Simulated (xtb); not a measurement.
**CH7NSSi2 (SMILES C=N[SiH2]S[SiH3]): GFN0-xTB**

What is the vertical singlet–triplet gap of CH7NSSi2 at GFN0-xTB? 

The results are computed with xtb 6.7.1.

15 further runs of the same task are left out: 15 set aside as unsound or not needed.

**1. Starting point**

CH7NSSi2 has 12 atoms, charge 0, and is taken as a singlet. As SMILES, `C=N[SiH2]S[SiH3]`. The shape is that of a GFN2-xTB optimisation. This is one conformer, not always the lowest.

Bond lengths: C1–N2 1.248 Å, N2–Si3 1.717 Å, Si3–S4 2.152 Å, S4–Si5 2.143 Å, C1–H6 1.092 Å, C1–H7 1.087 Å, Si3–H8 1.456 Å, Si3–H9 1.455 Å, Si5–H10 1.456 Å, Si5–H11 1.454 Å, Si5–H12 1.457 Å. Some angles: C1–N2–Si3 135.6°, N2–Si3–S4 104.5°, Si3–S4–Si5 103.7°, N2–C1–H6 124.9°, N2–C1–H7 119.1°, N2–Si3–H8 121.4°, N2–Si3–H9 102.7°, S4–Si3–H8 102.9°, S4–Si3–H9 110.4°, S4–Si5–H10 109.2°.

**2. Energy and forces at GFN0-xTB**

coord

```
$coord angs
     0.9083300     1.8570100     1.1227500  C
     0.6341900     0.6684600     0.8584200  N
    -0.6307000    -0.4190000     1.2644200  Si
    -1.6995900    -0.7157700    -0.5798400  S
    -0.1484200    -1.0741500    -2.0151100  Si
     0.3341600     2.4960600     1.7976200  H
     1.7824900     2.3127500     0.6636400  H
    -1.6860500    -0.0407200     2.1932100  H
     0.0921700    -1.6273500     1.6307100  H
     0.5906400     0.1601300    -2.2400600  H
    -0.8979200    -1.4900800    -3.1895200  H
     0.7206900    -2.1273400    -1.5062500  H
$end
```

Command:

```
$ xtb --grad --json --gfn0 -- coord > run.log
```

The log of the run:

```text
* xtb version 6.7.1
   ID    Z sym.   atoms
    1    6 C      1
    2    7 N      2
    3   14 Si     3, 5
    4   16 S      4
    5    1 H      6-12

           -------------------------------------------------
          |                Calculation Setup                |
           -------------------------------------------------

          program call               : xtb --grad --json --gfn0 -- coord
          coordinate file            : coord
          omp threads                :                     1

########################################################################
[WARNING] Please study the warnings concerning your input carefully
-1- prog_main_parseArguments: The use of '--gfn0' is discouraged, please use '--gfn 0' next time
########################################################################

           -------------------------------------------------
          |                 G F N 0 - x T B                 |
           -------------------------------------------------

      * Hamiltonian:
        H0-scaling (s, p, d)           2.000000    2.486800    2.270000
        zeta-weighting                 1.000000
      * Dispersion:
        s8                             2.850000
        a1                             0.800000
        a2                             4.600000
        s9                             0.000000
      * Repulsion:
        kExp                           1.500000
        rExp                           1.000000
      * Coulomb:
        alpha                          0.000000
        third order                    atomic
        anisotropic                    false
      * Polar bond correction:
        rad-shift                      0.053700
        strength                      -0.012900
        en-exp                         3.484700
        en-scale                       0.509700

          ...................................................
          :                      SETUP                      :
          :.................................................:
          :  # basis functions                  52          :
          :  # atomic orbitals                  49          :
          :  # shells                           27          :
          :  # electrons                        30          :
          :  electronic temp.          300.0000000     K    :
          :  accuracy                    1.0000000          :
          :  -> integral cutoff          0.2500000E+02      :
          :  -> integral neglect         0.1000000E-07      :
          ...................................................
  Checking positiv definite overlap ...  done.

         #    Occupation            Energy/Eh            Energy/eV
      -------------------------------------------------------------
         1        2.0000           -0.7469295             -20.3250
       ...           ...                  ...                  ...
         9        2.0000           -0.4777068             -12.9991
        10        2.0000           -0.4769443             -12.9783
        11        2.0000           -0.4751068             -12.9283
        12        2.0000           -0.4467445             -12.1565
        13        2.0000           -0.4376710             -11.9096
        14        2.0000           -0.4293584             -11.6834
        15        2.0000           -0.4242508             -11.5445 (HOMO)
        16                         -0.2947748              -8.0212 (LUMO)
        17                         -0.2425434              -6.5999
        18                         -0.2389225              -6.5014
        19                         -0.2246072              -6.1119
        20                         -0.2155619              -5.8657
       ...                                ...                  ...
        49                          1.2852270              34.9728
      -------------------------------------------------------------
                  HL-Gap            0.1294760 Eh            3.5232 eV
             Fermi-level            0.0000000 Eh            0.0000 eV

 EHT (total)                   0 d,  0 h,  0 min,  0.004 sec
 EHT setup                      ...        0 min,  0.000 sec (  1.687%)
 Coordination number            ...        0 min,  0.000 sec (  0.640%)
 EEQ model density              ...        0 min,  0.000 sec (  1.022%)
 D4 Dispersion                  ...        0 min,  0.000 sec (  2.409%)
 Integral evaluation            ...        0 min,  0.001 sec ( 31.228%)
 Cholesky factorization         ...        0 min,  0.000 sec (  0.752%)
 Zeroth order Hamiltonian       ...        0 min,  0.000 sec (  9.155%)
 Gradient calculation           ...        0 min,  0.002 sec ( 51.141%)

         :::::::::::::::::::::::::::::::::::::::::::::::::::::
         ::                     SUMMARY                     ::
         :::::::::::::::::::::::::::::::::::::::::::::::::::::
         :: total energy             -15.956117976210 Eh    ::
         :: gradient norm              0.036145466243 Eh/a0 ::
         :: HOMO-LUMO gap              3.523221996407 eV    ::
         ::.................................................::
         :: H0 energy                -15.977868843768 Eh    ::
         :: repulsion energy           0.178304257896 Eh    ::
         :: electrostat energy        -0.142292127331 Eh    ::
         :: -> Gsolv                   0.000000000000 Eh    ::
         ::    -> Gsasa                0.000000000000 Eh    ::
         ::    -> Gshift               0.000000000000 Eh    ::
         :: dispersion energy         -0.003930357465 Eh    ::
         :: short-range corr.         -0.010330905542 Eh    ::
         :: add. restraining           0.000000000000 Eh    ::
         :: total charge               0.000000000000 e     ::
         :::::::::::::::::::::::::::::::::::::::::::::::::::::

           -------------------------------------------------
          |                Property Printout                |
           -------------------------------------------------

    * Orbital Energies and Occupations

         #    Occupation            Energy/Eh            Energy/eV
      -------------------------------------------------------------
         1        2.0000           -0.7469295             -20.3250
       ...           ...                  ...                  ...
         3        2.0000           -0.6186640             -16.8347
         4        2.0000           -0.6160551             -16.7637
         5        2.0000           -0.5854141             -15.9299
         6        2.0000           -0.5501207             -14.9695
         7        2.0000           -0.5098238             -13.8730
         8        2.0000           -0.4960400             -13.4979
         9        2.0000           -0.4777068             -12.9991
        10        2.0000           -0.4769443             -12.9783
        11        2.0000           -0.4751068             -12.9283
        12        2.0000           -0.4467445             -12.1565
        13        2.0000           -0.4376710             -11.9096
        14        2.0000           -0.4293584             -11.6834
        15        2.0000           -0.4242508             -11.5445 (HOMO)
        16                         -0.2947748              -8.0212 (LUMO)
        17                         -0.2425434              -6.5999
        18                         -0.2389225              -6.5014
        19                         -0.2246072              -6.1119
        20                         -0.2155619              -5.8657
        21                         -0.2099066              -5.7119
        22                         -0.1837269              -4.9995
        23                         -0.1344569              -3.6588
        24                         -0.1163188              -3.1652
        25                         -0.1044009              -2.8409
        26                         -0.1015301              -2.7628
       ...                                ...                  ...
        49                          1.2852270              34.9728
      -------------------------------------------------------------
                  HL-Gap            0.1294760 Eh            3.5232 eV
             Fermi-level            0.0000000 Eh            0.0000 eV

     #   Z          covCN         q      C6AA      α(0)
     1   6 C        2.806     0.244    24.205     8.035
     2   7 N        1.731    -0.872    48.621    10.353
     3  14 Si       3.593     0.653   133.103    21.393
     4  16 S        1.750    -0.228   148.127    20.521
     5  14 Si       3.646     0.486   138.170    21.753
     6   1 H        0.924     0.044     2.398     2.422
     7   1 H        0.925     0.075     2.029     2.228
     8   1 H        0.920    -0.094     5.341     3.614
     9   1 H        0.920    -0.068     4.554     3.337
    10   1 H        0.920    -0.060     4.358     3.265
    11   1 H        0.921    -0.095     5.381     3.628
    12   1 H        0.920    -0.085     5.061     3.518

 Mol. C6AA /au·bohr⁶  :       3745.060713
 Mol. C8AA /au·bohr⁸  :     151276.435968
 Mol. α(0) /au        :        104.067330

Wiberg/Mayer (AO) data.
largest (>0.10) Wiberg bond orders for each atom

 ---------------------------------------------------------------------------
     #   Z sym  total        # sym  WBO       # sym  WBO       # sym  WBO
 ---------------------------------------------------------------------------
     1   6 C    3.872 --     2 N    1.873     7 H    0.965     6 H    0.962
     2   7 N    2.965 --     1 C    1.873     3 Si   1.021
     3  14 Si   3.936 --     2 N    1.021     4 S    0.942     8 H    0.889
                             9 H    0.886     5 Si   0.110
     4  16 S    2.054 --     5 Si   1.019     3 Si   0.942
     5  14 Si   3.808 --     4 S    1.019    10 H    0.889    12 H    0.888
                            11 H    0.887     3 Si   0.110
     6   1 H    0.990 --     1 C    0.962
     7   1 H    1.004 --     1 C    0.965
     8   1 H    0.920 --     3 Si   0.889
     9   1 H    0.918 --     3 Si   0.886
    10   1 H    0.910 --     5 Si   0.889
    11   1 H    0.908 --     5 Si   0.887
    12   1 H    0.910 --     5 Si   0.888
 ---------------------------------------------------------------------------

Topologies differ in total number of bonds
Writing topology from bond orders to xtbtopo.mol

 dipole moment from electron density (au)
     X       Y       Z
   0.9133   1.0882   0.7210  total (Debye):    4.049

           -------------------------------------------------
          | TOTAL ENERGY              -15.956117976210 Eh   |
          | GRADIENT NORM               0.036145466243 Eh/α |
          | HOMO-LUMO GAP               3.523221996407 eV   |
           -------------------------------------------------

------------------------------------------------------------------------
------------------------------------------------------------------------
 total:
 * wall-time:     0 d,  0 h,  0 min,  0.012 sec
 *  cpu-time:     0 d,  0 h,  0 min,  0.012 sec
 * ratio c/w:     0.999 speedup
 SCF:
 * wall-time:     0 d,  0 h,  0 min,  0.004 sec
 *  cpu-time:     0 d,  0 h,  0 min,  0.004 sec
 * ratio c/w:     1.000 speedup
```

Standard error:

```text
normal termination of xtb
```

Run time: 0.029 s. Hardware: 1 thread of Intel Xeon Platinum 8488C (Sapphire Rapids), shared host.

(Part 1 of 2 ends here.)
